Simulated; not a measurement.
# WS: magnetic order and moments

The task, for WS: find which magnetic order is lowest.

Method: DFT PBE, scalar-relativistic, plane waves, PAW for the base; runs at other levels say so in their headings and inputs.

1 further run of the same task is left out (for a known fault of the program).

## Step 1: The system as given

Symmetry: Fm-3m, No. 225, cubic system. The conventional cell has a = 4.956 Å, b = 4.956 Å, c = 4.956 Å, α = 90.00°, β = 90.00°, γ = 90.00°. Around W (site symmetry m-3m) lie 6 S at 2.48 Å. S (site symmetry m-3m) has 6 W at 2.48 Å as nearest neighbours.

Coordinates:

```cif
data_structure
_symmetry_space_group_name_H-M 'P 1'
_symmetry_Int_Tables_number 1
_cell_length_a 3.5042
_cell_length_b 3.5042
_cell_length_c 3.5042
_cell_angle_alpha 60.000
_cell_angle_beta 60.000
_cell_angle_gamma 60.000
_cell_volume 30.43
loop_
_atom_site_label
_atom_site_type_symbol
_atom_site_fract_x
_atom_site_fract_y
_atom_site_fract_z
_atom_site_occupancy
W1 W 0.00000 0.00000 0.00000 1
S1 S 0.50000 0.50000 0.50000 1
```

This cell was relaxed beforehand with the same method: volume 15.21 Å³/atom, gap on the mesh none (metal).

This is a hypothetical structure, made by putting the elements on a prototype's sites.

## Step 2: Magnetic start with U = 7 eV: large parallel starting moments

The input, input.yaml:

```yaml
crystal:
  lattice:
    - [0.0, 2.4778265346, 2.4778265346]
    - [2.4778265346, 0.0, 2.4778265346]
    - [2.4778265346, 2.4778265346, 0.0]
  atoms:
    - { symbol: W, position: [0.0, 0.0, 0.0], spin: 2.5 }
    - { symbol: S, position: [0.5, 0.5, 0.5] }
basis:
  ecutwfc: 420
kpoints:
  mp_grid: { grid: [14, 14, 14] }
hamiltonian:
  xc: pbe
  hubbard: { sites: [{ species: W, l: d, u_eff: 7.0 }] }
scf:
  occupations: { method: gaussian, width: 0.05 }
output:
  forces: true
  stress: true
  eigenvalues: true
  populations: true
  write_density: true
  write_potential: true
  elf: true
  volumetric_format: npy
magnetization:
  spin_polarized: true
```

Command:

```sh
dft run input.yaml --threads 1 --pin off --max-ram 2560MiB --backend cpu --events-out ev --progress --plain --runs-dir out
```

Output:

```text
Warning: RAYON_NUM_THREADS=1 ignored (pool sized by the plan → 1); use --threads N
W: projections on atomic orbitals take those of the free atom [Kr 4d10 4f14] 5s2 5p6 5d4 6s2, of charge +0.00 (hamiltonian.pseudopotentials.projection_atoms); the dataset's partial waves leave at most 6.5e-5 of an orbital's norm unspanned inside its sphere
S: projections on atomic orbitals take those of the free atom [Ne] 3s2 3p4, of charge +0.00 (hamiltonian.pseudopotentials.projection_atoms); the dataset's partial waves leave at most 1.6e-7 of an orbital's norm unspanned inside its sphere
Engine: dft, x86_64-unknown-linux-gnu
Pseudopotentials: kind: paw
Pseudopotential: W, paw, valence charge 14, recommended cutoff 420 eV (normal), W.paw
Pseudopotential: S, paw, valence charge 6, recommended cutoff 420 eV (normal), S.paw
Functional definition: PBE
  parameter kappa = 0.804
  parameter beta = 0.06672455060314922
  exchange = pbe_x(kappa = kappa, mu = beta*pi^2/3)
  correlation = pbe_c(beta = beta)
Crystal: 2 atoms, lattice volume = 30.426 Å³
Basis set: ecut = 420 eV, 609 PW (Γ), exchange–correlation on 48×48×48 points (8 copies of the dense FFT grid, shifted against one another)
Bands: 16, of which v1, the nominal top of the filled ones, is band 10 counted from 1 (9 counted from 0)
Symmetry: 48 space group operations
Space group: Fm-3m (ITA 225), of the structure as read, at distance tolerance 3.1e-5 Å
Magnetic group: BNS 225.116 (UNI 1618), of the structure as read, at distance tolerance 3.1e-5 Å
k-points: 104 of 2744
Non-local potential: W, projectors of the file, l = 0: 3, l = 1: 2, l = 2: 2, l = 3: 1
Non-local potential: S, projectors of the file, l = 0: 2, l = 1: 2, l = 2: 2
PAW form: soft (Blöchl's): semilocal exchange-correlation on the pseudo side does not see the compensation charge
PAW one-centre angular grid: W, 590 points (default); XC on 64 Gauss nodes
PAW one-centre angular grid: S, 110 points (default); XC on 64 Gauss nodes
Initial density: superposition of atomic densities (chi_scale 0.1, normalization cell)
Starting moments: Σ|m| = 2.5 μB on 1 of 2 sites
Initial wavefunctions: pseudopotential atomic-orbital guess
Functional: x = pbe(κ = 0.804, μ = 0.2195149727645171), c = pbe(β = 0.06672455060314922)
iter 1 solved again at ethr=1.21e-3 eV; its pass at ethr=3.10e-3 eV (dr2=2.41e-1 eV) is discarded
SCF iter   1: F=—  HF=-11277.694384 eV  |F-HF|=—  |Δ(HF+E_count)|=         —  Δρ=4.97e-2 (↑4.60e-2 ↓4.97e-2)  dr2=2.41e-1  dr2_m=5.66e-1  M=3.315 μB ∫|m|=3.328 μB  β_m=1.00  ethr=1.21e-3  ⟨swp⟩=1.0  Hψ=23352  notcnv=0
preconditioner: auto → Kerker (q_TF=auto, 2.544 Å⁻¹)  [metal: Δε(μ)=0.034 eV  Ē_g=11.563 eV  σ=0.050 eV  W_gap=0.34  n_scr=14 (ndim 8)  ℏωp=23.3 eV  f_vac=0.000  D(μ)=1.03/eV (n_scr^D=8)]
spin=Collinear: Kerker preconditioning applied to the charge; magnetization (m = ρ↑ − ρ↓) channel mixes plain (no charge-response kernel on spin).
SCF iter   2: F=—  HF=-11278.826217 eV  |F-HF|=—  |Δ(HF+E_count)|=    1.13e0  Δρ=1.49e-2 (↑1.46e-2 ↓1.49e-2)  dr2=1.54e-1  dr2_m=1.48e-2  M=3.504 μB ∫|m|=3.556 μB  β_m=1.00  ethr=1.21e-3  ⟨swp⟩=2.3  Hψ=6539  notcnv=0
SCF iter   3: F=—  HF=-11279.124684 eV  |F-HF|=—  |Δ(HF+E_count)|=   2.98e-1  Δρ=4.65e-3 (↑4.65e-3 ↓2.94e-3)  dr2=1.49e-2  dr2_m=1.12e-3  M=3.544 μB ∫|m|=3.617 μB  β_m=1.00  ethr=7.71e-4  ⟨swp⟩=2.4  Hψ=6408  notcnv=0  defer=110
SCF iter   4: F=—  HF=-11279.277686 eV  |F-HF|=—  |Δ(HF+E_count)|=   1.53e-1  Δρ=2.95e-3 (↑2.95e-3 ↓2.24e-3)  dr2=8.66e-3  dr2_m=2.10e-4  M=3.566 μB ∫|m|=3.639 μB  β_m=1.00  ethr=7.43e-5  ⟨swp⟩=2.2  Hψ=4424  notcnv=0  defer=110
SCF iter   5: F=—  HF=-11279.355656 eV  |F-HF|=—  |Δ(HF+E_count)|=   7.80e-2  Δρ=1.09e-3 (↑1.09e-3 ↓8.90e-4)  dr2=8.23e-4  dr2_m=5.27e-5  M=3.580 μB ∫|m|=3.650 μB  β_m=0.30  ethr=4.33e-5  ⟨swp⟩=2.8  Hψ=6611  notcnv=0  defer=109
Mixer restart at iter 5: flushing history
spin-set hold released at iteration 5 (site moments contracting): the magnetisation degrees of freedom join the quasi-Newton model from the next iteration; the mixer history was flushed
SCF iter   6: F=—  HF=-11279.396039 eV  |F-HF|=—  |Δ(HF+E_count)|=   4.04e-2  Δρ=1.12e-3 (↑1.12e-3 ↓8.89e-4)  dr2=8.09e-4  dr2_m=1.04e-4  M=3.596 μB ∫|m|=3.662 μB  β_m=0.65  ethr=4.12e-6  ⟨swp⟩=1.6  Hψ=3754  notcnv=0  defer=109
SCF iter   7: F=—  HF=-11279.439787 eV  |F-HF|=—  |Δ(HF+E_count)|=   4.37e-2  Δρ=1.10e-3 (↑1.10e-3 ↓7.82e-4)  dr2=5.91e-4  dr2_m=1.44e-4  M=3.652 μB ∫|m|=3.708 μB  β_m=0.82  ethr=4.04e-6  ⟨swp⟩=2.3  Hψ=5438  notcnv=0  defer=109
SCF iter   8: F=—  HF=-11279.440599 eV  |F-HF|=—  |Δ(HF+E_count)|=   8.11e-4  Δρ=2.86e-4 (↑2.86e-4 ↓2.74e-4)  dr2=7.24e-5  dr2_m=5.94e-6  M=3.665 μB ∫|m|=3.722 μB  β_m=0.91  ethr=2.95e-6  ⟨swp⟩=2.5  Hψ=5769  notcnv=0  defer=108
SCF iter   9: F=—  HF=-11279.440640 eV  |F-HF|=—  |Δ(HF+E_count)|=   4.14e-5  Δρ=8.18e-5 (↑7.81e-5 ↓8.18e-5)  dr2=4.12e-6  dr2_m=8.25e-7  M=3.668 μB ∫|m|=3.727 μB  β_m=0.96  ethr=3.62e-7  ⟨swp⟩=2.1  Hψ=4335  notcnv=0  defer=108
iter 10 met the thresholds in force, and the SCF goes on: an eigenvalue changes by 0.60 meV, over its tolerance of 0.50 meV (output.eigenvalues, Limitations)
SCF iter  10: F=-11279.440644 eV  HF=-11279.440644 eV  |F-HF|=9.63e-8  |Δ(HF+E_count)|=   3.46e-6  Δρ=1.10e-5 (↑1.10e-5 ↓9.39e-6)  dr2=7.59e-8  dr2_m=3.48e-9  M=3.668 μB ∫|m|=3.727 μB  β_m=0.98  ethr=5.00e-10  ⟨swp⟩=8.9  Hψ=23234  notcnv=0
SCF iter  11: F=-11279.440644 eV  HF=-11279.440644 eV  |F-HF|=8.11e-9  |Δ(HF+E_count)|=   1.08e-7  Δρ=3.41e-6 (↑3.41e-6 ↓2.53e-6)  dr2=5.46e-9  dr2_m=6.15e-10  M=3.668 μB ∫|m|=3.727 μB  ethr=3.79e-10  ⟨swp⟩=5.6  Hψ=16506  notcnv=0
SCF 1 converged in 11 iterations: F = -11279.440644 eV  dr2 = 5.46e-9
Symmetry: 16 space group operations
k-points: 244 of 2744
Initial density: read from a saved state, or passed on in memory by an earlier SCF of this step, an earlier step, the calling program or the single point that the run made first
Starting moments: Σ|m| = 2.5 μB on 1 of 2 sites; this step starts from the density that it was given
SCF iter   1: F=—  HF=-11278.732690 eV  |F-HF|=—  |Δ(HF+E_count)|=         —  Δρ=3.11e-2 (↑3.11e-2 ↓3.14e-3)  dr2=1.63e-1  dr2_m=6.96e-2  M=3.496 μB ∫|m|=3.507 μB  ethr=5.00e-6  ⟨swp⟩=1.0  Hψ=67067  notcnv=0
preconditioner: auto → Kerker (q_TF=auto, 2.544 Å⁻¹)  [metal: Δε(μ)=0.009 eV  Ē_g=12.555 eV  σ=0.050 eV  W_gap=0.10  n_scr=14 (ndim 8)  ℏωp=23.3 eV  f_vac=0.000  D(μ)=0.62/eV (n_scr^D=0)]
spin=Collinear: Kerker preconditioning applied to the charge; magnetization (m = ρ↑ − ρ↓) channel mixes plain (no charge-response kernel on spin).
SCF iter   2: F=—  HF=-11279.427445 eV  |F-HF|=—  |Δ(HF+E_count)|=         —  Δρ=4.57e-3 (↑4.57e-3 ↓9.90e-4)  dr2=7.61e-3  dr2_m=1.36e-3  M=3.558 μB ∫|m|=3.611 μB  ethr=5.00e-6  ⟨swp⟩=1.0  Hψ=48309  notcnv=0
SCF iter   3: F=—  HF=-11279.439981 eV  |F-HF|=—  |Δ(HF+E_count)|=   1.25e-2  Δρ=5.89e-4 (↑5.89e-4 ↓5.39e-4)  dr2=7.66e-5  dr2_m=6.51e-5  M=3.655 μB ∫|m|=3.710 μB  ethr=5.00e-6  ⟨swp⟩=1.0  Hψ=21509  notcnv=0
SCF iter   4: F=—  HF=-11279.440644 eV  |F-HF|=—  |Δ(HF+E_count)|=   6.63e-4  Δρ=5.71e-5 (↑5.71e-5 ↓2.19e-5)  dr2=1.70e-6  dr2_m=1.33e-7  M=3.668 μB ∫|m|=3.727 μB  ethr=3.83e-7  ⟨swp⟩=1.0  Hψ=19830  notcnv=0
SCF iter   5: F=-11279.440644 eV  HF=-11279.440644 eV  |F-HF|=1.38e-9  |Δ(HF+E_count)|=   2.78e-7  Δρ=2.78e-6 (↑2.78e-6 ↓7.22e-7)  dr2=1.16e-9  dr2_m=5.51e-10  M=3.668 μB ∫|m|=3.727 μB  ethr=5.00e-10  ⟨swp⟩=1.8  Hψ=19894  notcnv=0
SCF iter   6: F=-11279.440644 eV  HF=-11279.440644 eV  |F-HF|=1.35e-9  |Δ(HF+E_count)|=  2.00e-10  Δρ=2.81e-6 (↑2.81e-6 ↓7.19e-7)  dr2=1.21e-9  dr2_m=5.55e-10  M=3.668 μB ∫|m|=3.727 μB  ethr=5.82e-12  ⟨swp⟩=1.0  Hψ=27728  notcnv=0
SCF 2 converged in 6 iterations: F = -11279.440644 eV  dr2 = 1.21e-9
SCF iter   1: F=—  HF=-11278.762140 eV  |F-HF|=—  |Δ(HF+E_count)|=         —  Δρ=3.14e-2 (↑3.14e-2 ↓2.84e-3)  dr2=1.64e-1  dr2_m=7.05e-2  M=3.513 μB ∫|m|=3.523 μB  ethr=5.00e-6  ⟨swp⟩=1.0  Hψ=67089  notcnv=0
preconditioner: auto → Kerker (q_TF=auto, 2.544 Å⁻¹)  [metal: Δε(μ)=0.024 eV  Ē_g=12.558 eV  σ=0.050 eV  W_gap=0.26  n_scr=14 (ndim 8)  ℏωp=23.3 eV  f_vac=0.000  D(μ)=0.58/eV (n_scr^D=0)]
spin=Collinear: Kerker preconditioning applied to the charge; magnetization (m = ρ↑ − ρ↓) channel mixes plain (no charge-response kernel on spin).
SCF iter   2: F=—  HF=-11279.424894 eV  |F-HF|=—  |Δ(HF+E_count)|=         —  Δρ=5.92e-3 (↑5.92e-3 ↓1.87e-3)  dr2=1.83e-2  dr2_m=1.95e-3  M=3.560 μB ∫|m|=3.616 μB  ethr=5.00e-6  ⟨swp⟩=1.0  Hψ=48569  notcnv=0
SCF iter   3: F=—  HF=-11279.440410 eV  |F-HF|=—  |Δ(HF+E_count)|=   1.55e-2  Δρ=5.38e-4 (↑5.38e-4 ↓4.37e-4)  dr2=1.63e-4  dr2_m=3.19e-5  M=3.682 μB ∫|m|=3.743 μB  ethr=5.00e-6  ⟨swp⟩=1.0  Hψ=22248  notcnv=0
SCF iter   4: F=—  HF=-11279.440644 eV  |F-HF|=—  |Δ(HF+E_count)|=   2.34e-4  Δρ=2.83e-5 (↑2.83e-5 ↓1.59e-5)  dr2=7.08e-7  dr2_m=1.87e-8  M=3.668 μB ∫|m|=3.727 μB  ethr=8.17e-7  ⟨swp⟩=1.0  Hψ=19704  notcnv=0
SCF iter   5: F=-11279.440644 eV  HF=-11279.440644 eV  |F-HF|=4.02e-10  |Δ(HF+E_count)|=   1.76e-7  Δρ=1.19e-6 (↑1.19e-6 ↓5.70e-7)  dr2=2.12e-10  dr2_m=1.39e-10  M=3.668 μB ∫|m|=3.727 μB  ethr=5.00e-10  ⟨swp⟩=1.6  Hψ=19449  notcnv=0
SCF iter   6: F=-11279.440644 eV  HF=-11279.440644 eV  |F-HF|=4.09e-10  |Δ(HF+E_count)|=  1.42e-10  Δρ=1.20e-6 (↑1.20e-6 ↓5.79e-7)  dr2=2.06e-10  dr2_m=1.42e-10  M=3.668 μB ∫|m|=3.727 μB  ethr=1.06e-12  ⟨swp⟩=1.0  Hψ=29307  notcnv=0
SCF 3 converged in 6 iterations: F = -11279.440644 eV  dr2 = 2.06e-10
an SCF from another whole filling of 1 corrected shell (1 electron), with 32 of the crystal's symmetry operations given up (244 k-points in place of 104), reached no lower state that the run goes on to. This is no proof of a minimum. Whole fillings of corrected shells: 2 of 2 tried, 0 with no close
Initial wavefunctions: those read from a saved state, or passed on in memory by an earlier step or the calling program
iter 1 solved again at ethr=2.73e-11 eV; its pass at ethr=5.00e-6 eV (dr2=5.46e-9 eV) is discarded
SCF iter   1: F=—  HF=-11279.440644 eV  |F-HF|=—  |Δ(HF+E_count)|=         —  Δρ=3.41e-6 (↑3.41e-6 ↓2.53e-6)  dr2=5.46e-9  dr2_m=6.15e-10  M=3.668 μB ∫|m|=3.727 μB  ethr=2.73e-11  ⟨swp⟩=1.0  Hψ=49182  notcnv=0
preconditioner: auto → Kerker (q_TF=auto, 2.544 Å⁻¹)  [metal: Δε(μ)=0.030 eV  Ē_g=12.425 eV  σ=0.050 eV  W_gap=0.33  n_scr=14 (ndim 8)  ℏωp=23.3 eV  f_vac=0.000  D(μ)=0.49/eV (n_scr^D=0)]
spin=Collinear: Kerker preconditioning applied to the charge; magnetization (m = ρ↑ − ρ↓) channel mixes plain (no charge-response kernel on spin).
SCF iter   2: F=—  HF=-11279.440644 eV  |F-HF|=—  |Δ(HF+E_count)|=   4.60e-8  Δρ=1.62e-5 (↑1.62e-5 ↓9.65e-6)  dr2=1.82e-7  dr2_m=1.04e-8  M=3.668 μB ∫|m|=3.727 μB  ethr=5.00e-6  ⟨swp⟩=1.0  Hψ=35745  notcnv=0
SCF iter   3: F=-11279.440644 eV  HF=-11279.440644 eV  |F-HF|=2.64e-10  |Δ(HF+E_count)|=   3.48e-8  Δρ=7.30e-7 (↑7.30e-7 ↓5.26e-7)  dr2=4.68e-10  dr2_m=3.52e-11  M=3.668 μB ∫|m|=3.727 μB  ethr=5.00e-10  ⟨swp⟩=1.0  Hψ=17577  notcnv=0
an SCF along what the orbitals of the run's state read of its open shells (or to have them read: on a GPU, or by another smearing), with 32 of the crystal's symmetry operations given up (244 k-points in place of 104), reached no lower state that the run goes on to. This is no proof of a minimum
SCF converged after 11 iterations
an eigenvalue changed by more than its tolerance at an iteration that met the thresholds in force, so the SCF went on 1 time: the last check found none over its tolerance
Magnetization: 3.6682 μB (11.8341 up, 8.1659 down)
Absolute magnetization: 3.7292 μB (∫|ρ↑−ρ↓|, with the PAW one-centre terms)
Spin contamination: 0.0611 ħ² per cell (⟨S²⟩ above its minimum at these occupations)
Per-site moments (μB) at R_I (Å): [(2.373489073043853, 1.0221034455225002), (0.0510604087506328, 1.0221034455225002)]
Free energy (F): -11279.440644 eV
Harris-Foulkes:  -11279.440644 eV  (|F-HF|=8.11e-9)
Internal energy: -11279.440028 eV  (E = F + TS)
E sigma→0 (E₀):  -11279.440336 eV
Entropy (-TS):   -0.000616 eV (-0.308 meV/atom)
Fermi energy:    18.496334 eV
--- Per-component energies (eV) ---
  E_band       = -100.896247
  E_kinetic    = 573.962448
  E_local      = -858.107895  (includes V_loc(G=0)·N_el)
  E_nonlocal   = 33.944974
  E_hartree    = 311.914841
  E_xc         = -368.155910
  E_vxc        = -331.865476  (∫ρ·V_xc dr)
  E_hubbard    = 3.941380  (on-site DFT+U / exact-exchange correction)
  E_vhub       = -9.359189  (the Hubbard potential's part of the band-sum identity)
  E_paw        = -9165.579452  (= ΣΔE_a)
  E_vpaw       = -133.301039  (= ΣTr[D̂ρ^β])
  E_aug_tail   = -0.000058  (compensation charges beyond the density's cutoff)
  E_ewald      = -1811.360355
  E_smearing   = -0.000616  (= −TS)
  E_closure    = 0.000000  (closes the sum)
  Σ components = -11279.440644   (vs F -11279.440644, Δ=0.00e0)
--- Forces (eV/Å), atoms counted from 1 ---
  atom   1  W     -0.00000000     0.00000000     0.00000000
  atom   2  S      0.00000000    -0.00000000     0.00000000
  max |Σ_I F_I| component: 1.81e-30 eV/Å
--- Stress (GPa, compression-positive) ---
       45.282073       0.000000      -0.000000
        0.000000      45.282073       0.000000
       -0.000000       0.000000      45.282073
  P = ⅓ Tr σ = 45.2821 GPa (452.821 kbar)
--- Band table (eV; the first three rows and the last of 208) ---
  k-point 0 ↑: bands = ["-56.5318", "-21.1169", "-21.1169", "-21.1169", "0.7681", "11.3403", "11.3403", "11.3403", "14.4430", "14.4430", "14.6660", "14.6660", "14.6660", "19.7229", "25.5131", "30.6732"]
  k-point 1 ↑: bands = ["-56.5315", "-21.1267", "-21.1181", "-21.1181", "0.8556", "11.1424", "11.3726", "11.3726", "13.6146", "13.6146", "14.5098", "15.6841", "15.6841", "20.1356", "25.7115", "30.0365"]
  k-point 2 ↑: bands = ["-56.5310", "-21.1538", "-21.1214", "-21.1214", "1.1100", "10.5669", "11.3784", "11.3784", "13.0101", "13.0101", "14.2743", "16.9366", "16.9366", "21.1073", "26.0844", "28.9516"]
  k-point 103 ↓: bands = ["-55.1556", "-19.3762", "-19.3554", "-19.3227", "3.4707", "11.7050", "11.8221", "12.1629", "19.9292", "20.2078", "21.4218", "22.3658", "23.8437", "26.3437", "27.4330", "28.0803"]
Occupation matrices written to <dir>
--- Löwdin populations: 2 sites ---
  site symbol       q [e]    m [muB]
     0      W     13.5495     3.6616
     1      S      6.2898    -0.0895
  spilling = 0.008031 (of n_electrons = 20.000000)
```

It took 79 s on 1 thread of Intel Xeon 6975P-C (Granite Rapids), shared host; peak memory 0.93 GiB.

Site by site:

```csv
atom,moment in the atom's sphere (μB),Löwdin electrons
W1,2.37,13.55
S2,0.05,6.29
```

The Löwdin counts miss 0.16 of the 20 electrons, which the atomic orbitals do not span, so they are no charges.

The maps below are laid out on this run's own conventional cell (a, b, c = 4.956, 4.956, 4.956 Å).

Density in a lattice plane of the grid's cell (edges 4.96 and 4.96 Å, at 0.000 of the third edge), which holds W and S.

Values in e/Å³, 12 rows by 12 columns:
```
 5.07  3.97  1.05  0.41  0.73  1.13  0.96  1.13  0.73  0.41  1.05  3.98
 1.61  1.05  0.38  0.24  0.38  0.73  0.95  0.73  0.38  0.24  0.37  1.05
 0.53  0.41  0.24  0.17  0.24  0.41  0.53  0.41  0.24  0.17  0.24  0.41
 0.95  0.73  0.38  0.24  0.38  1.05  1.61  1.05  0.37  0.24  0.38  0.73
 0.96  1.13  0.73  0.41  1.05  3.97  5.07  3.98  1.05  0.41  0.73  1.13
-0.03  0.96  0.95  0.53  1.61  5.07  3.60  5.07  1.61  0.53  0.95  0.96
 0.96  1.13  0.73  0.41  1.05  3.98  5.07  3.97  1.05  0.41  0.73  1.13
 0.95  0.73  0.38  0.24  0.37  1.05  1.61  1.05  0.38  0.24  0.38  0.73
 0.53  0.41  0.24  0.17  0.24  0.41  0.53  0.41  0.24  0.17  0.24  0.41
 1.61  1.05  0.37  0.24  0.38  0.73  0.95  0.73  0.38  0.24  0.38  1.05
 5.07  3.98  1.05  0.41  0.73  1.13  0.96  1.13  0.73  0.41  1.05  3.97
 3.60  5.07  1.61  0.53  0.95  0.96 -0.03  0.96  0.95  0.53  1.61  5.07
```
Columns run along the first of these edges and rows up along the second, over one cell in 12 and 12 even steps from the bottom left corner. Atoms in the plane (fractional): W at (0.00, 0.00), W at (0.50, 0.50), S at (0.00, 0.50), S at (0.50, 0.00).

ELF in the same plane.

Values, 12 rows by 12 columns:
```
0.54 0.71 0.39 0.37 0.79 0.71 0.42 0.71 0.79 0.37 0.40 0.71
0.42 0.39 0.24 0.25 0.56 0.79 0.84 0.79 0.56 0.24 0.24 0.40
0.40 0.37 0.25 0.14 0.25 0.37 0.40 0.37 0.24 0.14 0.24 0.37
0.84 0.79 0.56 0.25 0.24 0.39 0.42 0.40 0.24 0.24 0.56 0.79
0.42 0.71 0.79 0.37 0.39 0.71 0.54 0.71 0.40 0.37 0.79 0.71
0.02 0.42 0.84 0.40 0.42 0.54 0.00 0.54 0.42 0.40 0.84 0.42
0.42 0.71 0.79 0.37 0.40 0.71 0.54 0.71 0.39 0.37 0.79 0.71
0.84 0.79 0.56 0.24 0.24 0.40 0.42 0.39 0.24 0.25 0.56 0.79
0.40 0.37 0.24 0.14 0.24 0.37 0.40 0.37 0.25 0.14 0.25 0.37
0.42 0.40 0.24 0.24 0.56 0.79 0.84 0.79 0.56 0.25 0.24 0.39
0.54 0.71 0.40 0.37 0.79 0.71 0.42 0.71 0.79 0.37 0.39 0.71
0.00 0.54 0.42 0.40 0.84 0.42 0.02 0.42 0.84 0.40 0.42 0.54
```
Columns run along the first of these edges and rows up along the second, over one cell in 12 and 12 even steps from the bottom left corner. Atoms in the plane (fractional): W at (0.00, 0.00), W at (0.50, 0.50), S at (0.00, 0.50), S at (0.50, 0.00).

Both are smooth fields of the valence electrons: close to the nuclei they are not physical.

Spin density (up less down) in a lattice plane of the grid's cell (edges 4.96 and 4.96 Å, at 0.000 of the third edge), which holds W and S.

Ten even steps from ' ' (-0.01 e/Å³) to '@' (0.60 e/Å³):
```
**##%%%%++--::..                  ..::--++%%%%##
**%%@@%%++--....                  ....--++%%@@%%
++**##++--::..                      ..::--++##**
--------::....        ......        ....::------
::::........  ........::::::........  ........::
....        ....::--------------::....        ..
            ..::--++##**++**##++--::..          
          ....--++%%@@%%**%%@@%%++--....        
          ..::--++%%%%##**##%%%%++--::..        
          ..::--++**************++--::..        
          ..::--++%%%%##**##%%%%++--::..        
          ....--++%%@@%%**%%@@%%++--....        
            ..::--++##**++**##++--::..          
....        ....::--------------::....        ..
::::........  ........::::::........  ........::
--------::....        ......        ....::------
++**##++--::..                      ..::--++##**
**%%@@%%++--....                  ....--++%%@@%%
**##%%%%++--::..                  ..::--++%%%%##
********++--::..                  ..::--++******
```
Columns run along the first of these edges and rows up along the second, over one cell in 24 and 20 even steps from the bottom left corner. Atoms in the plane (fractional): W at (0.00, 0.00), W at (0.50, 0.50), S at (0.00, 0.50), S at (0.50, 0.00).

Maxima of ELF outside the ion cores: 0.85 in the shell around S, 0.8 Å from S.

Read-out: -5639.7202 eV/atom at zero smearing, pressure 45.28 GPa and no gap on the mesh. Site moments in spheres: W +2.37, S +0.05 μB; cell moment 3.67 μB. The log warns that the count of filled bands differs between k-points.

[end of part 1 of 2]
